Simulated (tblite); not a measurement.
**CH3AlOS (SMILES [OH][AlH][CH]=S): GFN2-xTB**

What is the energy change on altering one bond length of CH3AlOS at GFN2-xTB? 

Program for the calculation: tblite 0.8.0.

30 further runs of the same task are left out: 30 set aside as unsound or not needed.

### Step 1. Starting point

The species is CH3AlOS (7 atoms), meant as a singlet with charge 0. As SMILES, `[OH][AlH][CH]=S`. The shape comes from GFN2-xTB, which is rough for such elements, and wasn't checked as a minimum. This is one conformer, not always the lowest.

Bond lengths: O1–Al2 1.633 Å, Al2–C3 2.009 Å, C3–S4 1.631 Å, O1–H5 0.948 Å, Al2–H6 1.519 Å, C3–H7 1.094 Å. Angles: O1–Al2–C3 120.6°, Al2–C3–S4 116.6°, O1–Al2–H6 120.2°, C3–Al2–H6 119.2°, Al2–O1–H5 177.5°, Al2–C3–H7 128.1°, S4–C3–H7 115.3°.

### Step 2. Energy and gradient at GFN2-xTB

xtb_job.py

```python
import json
import numpy as np
from ase import Atoms
from ase.units import Bohr
from tblite.ase import TBLite
from ase.units import kJ, mol as mol_
from ase.units import Debye

mol = Atoms(["O", "Al", "C", "S", "H", "H", "H"], positions=Bohr * np.array([
    [-3.253201, 0.782554, 0.417781],
    [-0.220890, 1.319690, 0.601443],
    [2.277460, -1.266797, -0.617619],
    [1.109855, -3.870443, -1.781974],
    [-4.997400, 0.398260, 0.283251],
    [0.743286, 3.790337, 1.701774],
    [4.340909, -1.153583, -0.604637],
]))
start = mol.get_positions()

mol.calc = TBLite(
    method="GFN2-xTB",
    charge=0,
    accuracy=0.1,
    spin_polarization=1.0,
    verbosity=0,
)
print(f"Potential energy: {mol.get_potential_energy() / (kJ / mol_):.6f} kJ/mol")
print(f"Dipole: {np.linalg.norm(mol.get_dipole_moment()) / Debye:.4f} D")
print("Charges:", np.round(mol.get_charges(), 4))
print("Forces (eV/angstrom):")
for a, F in zip(mol, mol.get_forces()):
    print(f"{a.symbol:<2} {F[0]:11.6f} {F[1]:11.6f} {F[2]:11.6f}")
json.dump(dict(energy=mol.get_potential_energy(), forces=mol.get_forces().tolist(), dipole=mol.get_dipole_moment().tolist(), charges=mol.get_charges().tolist(),
               symbols=mol.get_chemical_symbols(), start=start.tolist(), final=mol.positions.tolist()), open("results.json", "w"))
```

Launch:

```sh
$ python xtb_job.py
```

Log:

```text
Potential energy: -31681.441249 kJ/mol
Dipole: 1.6374 D
Charges: [-0.4338  0.3678 -0.0527 -0.1426  0.3232 -0.119   0.0571]
Forces (eV/angstrom):
O     0.010799    0.002273    0.003495
Al   -0.000589   -0.005891   -0.000719
C     0.009973    0.015521    0.003985
S    -0.008021   -0.015656   -0.006126
H    -0.010246   -0.001145   -0.002766
H     0.001082    0.002585    0.000305
H    -0.002999    0.002313    0.001826
```

It took 0.21 s on 1 thread of Intel Xeon at 2.70GHz, shared host.

### Step 3. The distorted shape, same level

run.py

```python
# GFN2-xTB energy and gradient with ASE
import json
import numpy as np
from ase import Atoms
from ase.units import Bohr
from tblite.ase import TBLite
from ase.units import kJ, mol as mol_
from ase.units import Debye

mol = Atoms(["O", "Al", "C", "S", "H", "H", "H"], positions=Bohr * np.array([
    [-1.160109, 1.243719, 0.579220],
    [1.872203, 1.780855, 0.762882],
    [4.370553, -0.805632, -0.456180],
    [3.202948, -3.409278, -1.620535],
    [-4.997400, 0.398260, 0.283251],
    [2.836379, 4.251502, 1.863213],
    [6.434002, -0.692418, -0.443197],
]))
start = mol.get_positions()

mol.calc = TBLite(
    method="GFN2-xTB",
    multiplicity=1,
    accuracy=0.1,
    spin_polarization=1.0,
    verbosity=0,
)
print(f"E: {mol.get_potential_energy() / (kJ / mol_):.6f} kJ/mol")
print(f"Dipole: {np.linalg.norm(mol.get_dipole_moment()) / Debye:.4f} D")
for a, q in zip(mol, mol.get_charges()):
    print(f"{a.symbol}{a.index + 1} {q:+.4f}")
print("Forces (eV/angstrom):")
for a, F in zip(mol, mol.get_forces()):
    print(f"{a.symbol:<2} {F[0]:11.6f} {F[1]:11.6f} {F[2]:11.6f}")
json.dump(dict(energy=mol.get_potential_energy(), forces=mol.get_forces().tolist(), dipole=mol.get_dipole_moment().tolist(), charges=mol.get_charges().tolist(),
               symbols=mol.get_chemical_symbols(), start=start.tolist(), final=mol.positions.tolist()), open("results.json", "w"))
```

Launch:

```sh
$ python run.py
```

Log:

```text
E: -31248.541869 kJ/mol
Dipole: 1.6679 D
O1 -0.4302
Al2 +0.3406
C3 -0.0458
S4 -0.0057
H5 +0.1700
H6 -0.1122
H7 +0.0833
Forces (eV/angstrom):
O    -0.953392   -0.371566   -0.143453
Al   -2.018681    0.233248    0.148064
C     0.216115   -0.737713   -0.342637
S     0.254791    0.465881    0.208418
H     2.139985    0.453348    0.156421
H     0.395789   -0.039807   -0.026617
H    -0.034608   -0.003391   -0.000196
```

Run time: 0.23 s. Hardware: 1 thread of Intel Xeon at 2.70GHz, shared host.

### Step 4. Summary of results

At GFN2-xTB:

| quantity | value |
| --- | --- |
| first shape: total energy | -12.06682 Eh |
| first shape: dipole moment | 1.64 D |
| first shape: largest force on an atom | 0.019 eV/Å |
| distorted shape: total energy | -11.90194 Eh |
| distorted shape: dipole moment | 1.67 D |
| distorted shape: largest force on an atom | 2.193 eV/Å |
| energy change with the O1–H5 bond stretched from 0.948 to 2.085 Å | 4.487 eV |

**Reading.** With the O1–H5 bond stretched from 0.948 to 2.085 Å the energy rises by 4.49 eV (433 kJ/mol). Mulliken charges (distorted shape) run from -0.43 on O1 to +0.34 on Al2.
